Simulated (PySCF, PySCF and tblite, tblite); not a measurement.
**C₇H₉BrO₂: conformers and averaged spectra**

Aim: find the conformers of C₇H₉BrO₂ (`O=C1CCC[C@@H](/C=C\Br)O1`), weigh them, and average their properties.

Programs: PySCF 2.14.0 with density-fitted response routines of our own, and tblite 0.8.0. All values are computed, except where a source is named. Atoms count from 0 throughout.

### Step 1. The molecule as given

19 atoms, charge 0, multiplicity 1; geometry from: MMFF94s geometry.

Bonds of the start (Å): C1–C2 1.49, C1–O9 1.35, C2–C3 1.51, C2–H10 1.10, C2–H11 1.11, C3–C4 1.51, C3–H12 1.11, C3–H13 1.09, C4–C5 1.51, C4–H14 1.09, C4–H15 1.10, C5–C6 1.51, C5–H16 1.10, C5–O9 1.44, C6–C7 1.34, C6–H17 1.08, C7–Br8 1.86, C7–H18 1.08, O0–C1 1.22.

### Step 2. GFN2-xTB relaxation, conformer 1

The job: settings as JSON, then the geometry in Å.

```
{"job": {"xc": "GFN2-xTB", "basis": "xTB", "kind": "relax"}, "charge": 0, "multiplicity": 1}
O     -2.077500     1.375000     2.128200
C     -1.487200     0.879500     1.176600
C     -2.208300     0.286100     0.010200
C     -1.457500    -0.786000    -0.737600
C     -0.040800    -0.327800    -0.988400
C      0.611500    -0.013000     0.339200
C      1.986800     0.574600     0.136100
C      3.170100    -0.036400     0.318100
Br     3.442400    -1.806500     0.817600
O     -0.139200     0.954800     1.102100
H     -2.447200     1.116100    -0.676400
H     -3.171700    -0.126100     0.364700
H     -1.443300    -1.709500    -0.117800
H     -1.958100    -1.034900    -1.673300
H      0.515800    -1.092900    -1.530400
H     -0.070700     0.566900    -1.623000
H      0.665200    -0.912700     0.962900
H      2.004400     1.609300    -0.171200
H      4.095500     0.492700     0.154800
```

The run is started by

```
$ OMP_NUM_THREADS=1 python ens_run.py task.json out
```

This one command runs the whole study; its stages follow in the order run.

The log of the run:

```text
step      E/eV     max force
  0    -864.74135    1.969
  1    -864.78228    2.505
  2    -864.82307    0.529
  3    -864.82937    0.320
  4    -864.83865    0.215
  5    -864.84724    0.253
  6    -864.85243    0.219
  7    -864.85810    0.168
  8    -864.86218    0.177
  9    -864.86561    0.154
 10    -864.86877    0.175
 11    -864.87207    0.159
 12    -864.87506    0.137
 13    -864.87750    0.147
 14    -864.87942    0.117
 15    -864.88086    0.088
 16    -864.88179    0.073
 17    -864.88234    0.068
 18    -864.88277    0.064
 19    -864.88328    0.067
 20    -864.88394    0.081
 21    -864.88473    0.084
 22    -864.88563    0.070
 23    -864.88667    0.081
 24    -864.88783    0.084
 25    -864.88891    0.082
 26    -864.88978    0.073
 27    -864.89051    0.065
 28    -864.89117    0.067
 29    -864.89179    0.081
 30    -864.89235    0.074
 31    -864.89285    0.061
 32    -864.89333    0.059
 33    -864.89375    0.050
 34    -864.89408    0.041
 35    -864.89431    0.038
 36    -864.89431    0.038
 37    -864.89441    0.031
 38    -864.89459    0.049
 39    -864.89465    0.027
 40    -864.89481    0.070
 41    -864.89501    0.102
 42    -864.89519    0.078
 43    -864.89536    0.042
 44    -864.89557    0.078
 45    -864.89586    0.098
 46    -864.89617    0.097
 47    -864.89646    0.050
 48    -864.89675    0.064
 49    -864.89707    0.099
 50    -864.89739    0.085
 51    -864.89768    0.048
 52    -864.89795    0.044
 53    -864.89823    0.078
 54    -864.89854    0.084
 55    -864.89883    0.056
 56    -864.89911    0.042
 57    -864.89939    0.063
 58    -864.89970    0.086
 59    -864.90007    0.074
 60    -864.90050    0.050
 61    -864.90101    0.066
 62    -864.90161    0.118
 63    -864.90226    0.128
 64    -864.90292    0.086
 65    -864.90368    0.083
 66    -864.90463    0.125
 67    -864.90569    0.149
 68    -864.90663    0.129
 69    -864.90750    0.088
 70    -864.90790    0.209
 71    -864.90921    0.192
 72    -864.91010    0.130
 73    -864.91122    0.051
 74    -864.91158    0.048
 75    -864.91198    0.075
 76    -864.91231    0.069
 77    -864.91254    0.042
 78    -864.91268    0.029
 79    -864.91278    0.029
 80    -864.91287    0.034
 81    -864.91295    0.027
 82    -864.91302    0.021
 83    -864.91308    0.025
 84    -864.91314    0.025
 85    -864.91320    0.019
 86    -864.91324    0.016
 87    -864.91329    0.019
 88    -864.91334    0.023
 89    -864.91338    0.019
 90    -864.91341    0.012
 91    -864.91345    0.014
 92    -864.91348    0.015
 93    -864.91353    0.018
 94    -864.91357    0.014
 95    -864.91360    0.012
 96    -864.91363    0.013
 97    -864.91366    0.011
 98    -864.91368    0.009
 99    -864.91370    0.009
100    -864.91372    0.010
101    -864.91374    0.013
102    -864.91376    0.013
103    -864.91378    0.008
104    -864.91379    0.008
105    -864.91380    0.011
106    -864.91381    0.007
107    -864.91381    0.006
108    -864.91382    0.005
109    -864.91382    0.004
110    -864.91383    0.004
111    -864.91383    0.004
```

It took 1.9 s on 1 thread of Intel Xeon Platinum 8488C, shared host.

The energy fell by 0.172 eV, and the atoms moved 0.28 Å (root mean square).

GFN2-xTB relaxation, conformer 2:

The job: settings as JSON, then the geometry in Å.

```
{"job": {"xc": "GFN2-xTB", "basis": "xTB", "kind": "relax"}, "charge": 0, "multiplicity": 1}
O     -1.965400     1.114600    -2.138700
C     -1.354600     0.794100    -1.145900
C     -1.903900     0.919700     0.258100
C     -1.657200    -0.331700     1.053300
C     -0.219100    -0.839000     0.937400
C      0.610200     0.074600     0.028900
C      1.928000    -0.561900    -0.325000
C      3.144700    -0.247600     0.160200
Br     3.540500     1.037400     1.423200
O     -0.086700     0.305900    -1.200800
H     -2.995400     1.095800     0.183500
H     -1.471900     1.801200     0.731500
H     -1.902200    -0.157200     2.125900
H     -2.331800    -1.132500     0.720800
H      0.240800    -0.917100     1.922700
H     -0.252900    -1.851200     0.523500
H      0.775400     1.051800     0.512400
H      1.869200    -1.370000    -1.058700
H      4.022600    -0.777700    -0.178800
```

The log of the run:

```text
step      E/eV     max force
  0    -864.74044    1.840
  1    -864.80355    1.224
  2    -864.82347    0.574
  3    -864.83234    0.343
  4    -864.84262    0.258
  5    -864.84826    0.227
  6    -864.85478    0.185
  7    -864.85898    0.141
  8    -864.86154    0.107
  9    -864.86366    0.094
 10    -864.86572    0.128
 11    -864.86746    0.099
 12    -864.86872    0.080
 13    -864.86971    0.067
 14    -864.87061    0.091
 15    -864.87129    0.071
 16    -864.87166    0.041
 17    -864.87190    0.041
 18    -864.87216    0.053
 19    -864.87250    0.066
 20    -864.87291    0.055
 21    -864.87336    0.048
 22    -864.87391    0.055
 23    -864.87458    0.068
 24    -864.87525    0.070
 25    -864.87580    0.076
 26    -864.87627    0.074
 27    -864.87682    0.065
 28    -864.87756    0.083
 29    -864.87841    0.067
 30    -864.87921    0.057
 31    -864.87984    0.055
 32    -864.88029    0.049
 33    -864.88063    0.042
 34    -864.88089    0.034
 35    -864.88089    0.034
 36    -864.88099    0.027
 37    -864.88124    0.032
 38    -864.88130    0.039
 39    -864.88149    0.047
 40    -864.88184    0.055
 41    -864.88201    0.035
 42    -864.88220    0.041
 43    -864.88242    0.049
 44    -864.88271    0.041
 45    -864.88298    0.038
 46    -864.88321    0.041
 47    -864.88347    0.049
 48    -864.88375    0.042
 49    -864.88402    0.036
 50    -864.88428    0.042
 51    -864.88456    0.056
 52    -864.88491    0.057
 53    -864.88531    0.045
 54    -864.88569    0.042
 55    -864.88601    0.044
 56    -864.88630    0.046
 57    -864.88659    0.044
 58    -864.88689    0.039
 59    -864.88721    0.045
 60    -864.88757    0.055
 61    -864.88798    0.054
 62    -864.88843    0.050
 63    -864.88892    0.054
 64    -864.88945    0.056
 65    -864.89007    0.059
 66    -864.89076    0.065
 67    -864.89152    0.062
 68    -864.89241    0.080
 69    -864.89349    0.106
 70    -864.89467    0.097
 71    -864.89555    0.081
 72    -864.89472    0.227
 73    -864.89655    0.074
 74    -864.89691    0.052
 75    -864.89811    0.072
 76    -864.89843    0.065
 77    -864.89877    0.027
 78    -864.89888    0.021
 79    -864.89898    0.027
 80    -864.89905    0.023
 81    -864.89911    0.019
 82    -864.89917    0.019
 83    -864.89924    0.022
 84    -864.89931    0.032
 85    -864.89939    0.028
 86    -864.89946    0.018
 87    -864.89952    0.017
 88    -864.89957    0.016
 89    -864.89963    0.018
 90    -864.89971    0.022
 91    -864.89981    0.027
 92    -864.89991    0.022
 93    -864.90000    0.021
 94    -864.90006    0.019
 95    -864.90014    0.024
 96    -864.90023    0.024
 97    -864.90031    0.025
 98    -864.90038    0.023
 99    -864.90044    0.018
100    -864.90051    0.022
101    -864.90057    0.022
102    -864.90061    0.015
103    -864.90063    0.016
104    -864.90067    0.018
105    -864.90073    0.027
106    -864.90082    0.030
107    -864.90092    0.022
108    -864.90098    0.018
109    -864.90105    0.019
110    -864.90114    0.024
111    -864.90127    0.036
112    -864.90144    0.039
113    -864.90162    0.035
114    -864.90183    0.044
115    -864.90209    0.040
116    -864.90252    0.052
117    -864.90294    0.049
118    -864.90326    0.049
119    -864.90346    0.037
120    -864.90358    0.024
121    -864.90365    0.018
122    -864.90372    0.016
123    -864.90376    0.015
124    -864.90380    0.014
125    -864.90383    0.016
126    -864.90387    0.013
127    -864.90390    0.018
128    -864.90393    0.017
129    -864.90396    0.012
130    -864.90398    0.011
131    -864.90401    0.015
132    -864.90403    0.021
133    -864.90406    0.020
134    -864.90409    0.012
135    -864.90412    0.012
136    -864.90415    0.018
137    -864.90418    0.023
138    -864.90421    0.018
139    -864.90424    0.013
140    -864.90426    0.009
141    -864.90428    0.013
142    -864.90431    0.016
143    -864.90433    0.016
144    -864.90435    0.016
145    -864.90437    0.010
146    -864.90438    0.007
147    -864.90439    0.007
148    -864.90440    0.006
149    -864.90440    0.004
```

Run time: 2.4 s. Hardware: 1 thread of Intel Xeon Platinum 8488C, shared host.

The energy fell by 0.164 eV, and the atoms moved 0.35 Å (root mean square).

### Step 3. GFN2-xTB relaxation, conformer 3

The job: settings as JSON, then the geometry in Å.

```
{"job": {"xc": "GFN2-xTB", "basis": "xTB", "kind": "relax"}, "charge": 0, "multiplicity": 1}
O     -1.331700    -2.871900    -0.651100
C     -1.059000    -1.675300    -0.552700
C     -2.010000    -0.703700     0.071100
C     -1.352400     0.500900     0.705700
C     -0.382900     1.108400    -0.265400
C      0.654900     0.085800    -0.715400
C      1.708400    -0.166300     0.335700
C      2.938100     0.373700     0.412600
Br     3.669500     1.615100    -0.745900
O      0.086900    -1.194100    -1.063600
H     -2.615400    -1.228500     0.822000
H     -2.703500    -0.375600    -0.724900
H     -2.113100     1.230400     1.019500
H     -0.823700     0.186200     1.624400
H     -0.948700     1.453600    -1.151300
H      0.090400     2.000300     0.170300
H      1.132000     0.459500    -1.626300
H      1.436400    -0.890400     1.114200
H      3.613900     0.101100     1.213500
```

The log of the run:

```text
step      E/eV     max force
  0    -864.73092    2.316
  1    -864.78045    2.829
  2    -864.82830    0.598
  3    -864.83592    0.351
  4    -864.84812    0.216
  5    -864.85572    0.225
  6    -864.85986    0.183
  7    -864.86253    0.123
  8    -864.86427    0.107
  9    -864.86585    0.110
 10    -864.86771    0.119
 11    -864.86981    0.152
 12    -864.87175    0.110
 13    -864.87327    0.078
 14    -864.87455    0.085
 15    -864.87579    0.117
 16    -864.87683    0.095
 17    -864.87745    0.042
 18    -864.87781    0.037
 19    -864.87781    0.037
 20    -864.87797    0.030
 21    -864.87843    0.051
 22    -864.87856    0.048
 23    -864.87887    0.065
 24    -864.87932    0.064
 25    -864.87962    0.066
 26    -864.88002    0.060
 27    -864.88052    0.074
 28    -864.88105    0.051
 29    -864.88143    0.042
 30    -864.88204    0.072
 31    -864.88295    0.105
 32    -864.88408    0.113
 33    -864.88498    0.087
 34    -864.88561    0.060
 35    -864.88617    0.075
 36    -864.88685    0.101
 37    -864.88758    0.083
 38    -864.88824    0.056
 39    -864.88880    0.054
 40    -864.88935    0.060
 41    -864.88993    0.068
 42    -864.89045    0.061
 43    -864.89092    0.054
 44    -864.89142    0.073
 45    -864.89198    0.085
 46    -864.89251    0.055
 47    -864.89288    0.050
 48    -864.89314    0.050
 49    -864.89339    0.046
 50    -864.89369    0.079
 51    -864.89404    0.057
 52    -864.89446    0.046
 53    -864.89487    0.059
 54    -864.89524    0.062
 55    -864.89585    0.064
 56    -864.89651    0.078
 57    -864.89715    0.068
 58    -864.89763    0.054
 59    -864.89800    0.047
 60    -864.89837    0.049
 61    -864.89885    0.052
 62    -864.89949    0.059
 63    -864.90029    0.077
 64    -864.90117    0.077
 65    -864.90200    0.073
 66    -864.90261    0.070
 67    -864.90318    0.060
 68    -864.90368    0.046
 69    -864.90402    0.033
 70    -864.90420    0.026
 71    -864.90432    0.022
 72    -864.90442    0.021
 73    -864.90451    0.020
 74    -864.90457    0.022
 75    -864.90463    0.023
 76    -864.90473    0.023
 77    -864.90488    0.029
 78    -864.90506    0.029
 79    -864.90522    0.027
 80    -864.90533    0.024
 81    -864.90542    0.020
 82    -864.90552    0.020
 83    -864.90561    0.018
 84    -864.90565    0.013
 85    -864.90568    0.011
 86    -864.90570    0.008
 87    -864.90571    0.009
 88    -864.90573    0.008
 89    -864.90574    0.006
 90    -864.90575    0.007
 91    -864.90575    0.009
 92    -864.90576    0.008
 93    -864.90577    0.009
 94    -864.90579    0.010
 95    -864.90581    0.011
 96    -864.90583    0.009
 97    -864.90584    0.005
 98    -864.90585    0.005
 99    -864.90585    0.006
100    -864.90586    0.006
101    -864.90587    0.006
102    -864.90587    0.006
103    -864.90588    0.005
104    -864.90588    0.005
105    -864.90588    0.004
106    -864.90589    0.005
107    -864.90589    0.005
108    -864.90589    0.006
109    -864.90590    0.006
110    -864.90590    0.005
111    -864.90591    0.005
112    -864.90591    0.006
113    -864.90592    0.007
114    -864.90593    0.008
115    -864.90594    0.007
116    -864.90594    0.006
117    -864.90595    0.006
118    -864.90596    0.008
119    -864.90597    0.007
120    -864.90598    0.009
121    -864.90599    0.008
122    -864.90599    0.007
123    -864.90600    0.005
124    -864.90600    0.004
125    -864.90601    0.004
126    -864.90601    0.004
127    -864.90601    0.003
```

Wall time 2 s (1 thread of Intel Xeon Platinum 8488C, shared host).

Gain 0.175 eV; displacement 0.26 Å root mean square.

**GFN2-xTB relaxation, conformer 4**

The job: settings as JSON, then the geometry in Å.

```
{"job": {"xc": "GFN2-xTB", "basis": "xTB", "kind": "relax"}, "charge": 0, "multiplicity": 1}
O      1.812600     2.376000    -1.199600
C      1.261100     1.370800    -0.775800
C      1.768700     0.653000     0.466100
C      1.639200    -0.830100     0.250400
C      0.186800    -1.232500     0.055300
C     -0.637900    -0.169100    -0.698400
C     -1.623800     0.541000     0.190700
C     -2.921400     0.263700     0.334300
Br    -3.862400    -1.106800    -0.501100
O      0.166500     0.831700    -1.352800
H      1.193100     1.000100     1.333300
H      2.809700     0.912700     0.612900
H      2.218300    -1.133500    -0.611900
H      2.060700    -1.381100     1.111800
H      0.161600    -2.160800    -0.518900
H     -0.279400    -1.471100     1.024900
H     -1.166700    -0.670000    -1.504100
H     -1.239900     1.366700     0.776500
H     -3.556500     0.848600     0.998800
```

The log of the run:

```text
step      E/eV     max force
  0    -864.68599    1.998
  1    -864.72965    2.102
  2    -864.76002    0.507
  3    -864.77098    0.414
  4    -864.78688    0.308
  5    -864.79269    0.192
  6    -864.79903    0.196
  7    -864.80314    0.153
  8    -864.80520    0.106
  9    -864.80746    0.122
 10    -864.81016    0.169
 11    -864.81269    0.145
 12    -864.81440    0.101
 13    -864.81572    0.089
 14    -864.81714    0.134
 15    -864.81861    0.143
 16    -864.81968    0.078
 17    -864.82035    0.069
 18    -864.82093    0.069
 19    -864.82161    0.105
 20    -864.82225    0.091
 21    -864.82273    0.067
 22    -864.82311    0.069
 23    -864.82351    0.056
 24    -864.82387    0.061
 25    -864.82412    0.034
 26    -864.82412    0.034
 27    -864.82421    0.039
 28    -864.82443    0.043
 29    -864.82455    0.041
 30    -864.82481    0.069
 31    -864.82504    0.053
 32    -864.82524    0.032
 33    -864.82545    0.030
 34    -864.82565    0.042
 35    -864.82583    0.038
 36    -864.82601    0.030
 37    -864.82620    0.029
 38    -864.82639    0.030
 39    -864.82657    0.029
 40    -864.82674    0.036
 41    -864.82695    0.037
 42    -864.82719    0.038
 43    -864.82746    0.051
 44    -864.82776    0.048
 45    -864.82806    0.039
 46    -864.82834    0.038
 47    -864.82864    0.045
 48    -864.82902    0.062
 49    -864.82948    0.066
 50    -864.82999    0.055
 51    -864.83045    0.052
 52    -864.83088    0.058
 53    -864.83138    0.071
 54    -864.83195    0.063
 55    -864.83247    0.057
 56    -864.83284    0.043
 57    -864.83313    0.048
 58    -864.83343    0.056
 59    -864.83379    0.046
 60    -864.83417    0.046
 61    -864.83455    0.044
 62    -864.83498    0.055
 63    -864.83533    0.086
 64    -864.83598    0.072
 65    -864.83662    0.071
 66    -864.83733    0.079
 67    -864.83810    0.090
 68    -864.83924    0.114
 69    -864.84028    0.097
 70    -864.84088    0.045
 71    -864.84108    0.038
 72    -864.84125    0.044
 73    -864.84145    0.043
 74    -864.84163    0.026
 75    -864.84170    0.018
 76    -864.84175    0.014
 77    -864.84178    0.013
 78    -864.84180    0.012
 79    -864.84183    0.011
 80    -864.84185    0.011
 81    -864.84187    0.010
 82    -864.84189    0.010
 83    -864.84191    0.013
 84    -864.84193    0.013
 85    -864.84196    0.012
 86    -864.84199    0.013
 87    -864.84203    0.017
 88    -864.84207    0.019
 89    -864.84215    0.028
 90    -864.84229    0.036
 91    -864.84253    0.041
 92    -864.84281    0.040
 93    -864.84308    0.038
 94    -864.84328    0.039
 95    -864.84352    0.068
 96    -864.84388    0.054
 97    -864.84437    0.047
 98    -864.84481    0.040
 99    -864.84509    0.044
100    -864.84541    0.041
101    -864.84570    0.063
102    -864.84597    0.034
103    -864.84619    0.031
104    -864.84635    0.033
105    -864.84646    0.048
106    -864.84661    0.029
107    -864.84676    0.025
108    -864.84684    0.025
109    -864.84692    0.024
110    -864.84698    0.019
111    -864.84704    0.018
112    -864.84710    0.017
113    -864.84715    0.019
114    -864.84719    0.015
115    -864.84722    0.012
116    -864.84725    0.013
117    -864.84728    0.011
118    -864.84730    0.010
119    -864.84732    0.010
120    -864.84733    0.012
121    -864.84735    0.011
122    -864.84737    0.008
123    -864.84737    0.005
124    -864.84738    0.005
125    -864.84738    0.004
```

Wall time 1.3 s (1 thread of Intel Xeon Platinum 8488C, shared host).

Gain 0.161 eV; displacement 0.29 Å root mean square.

[end of part 1 of 3]
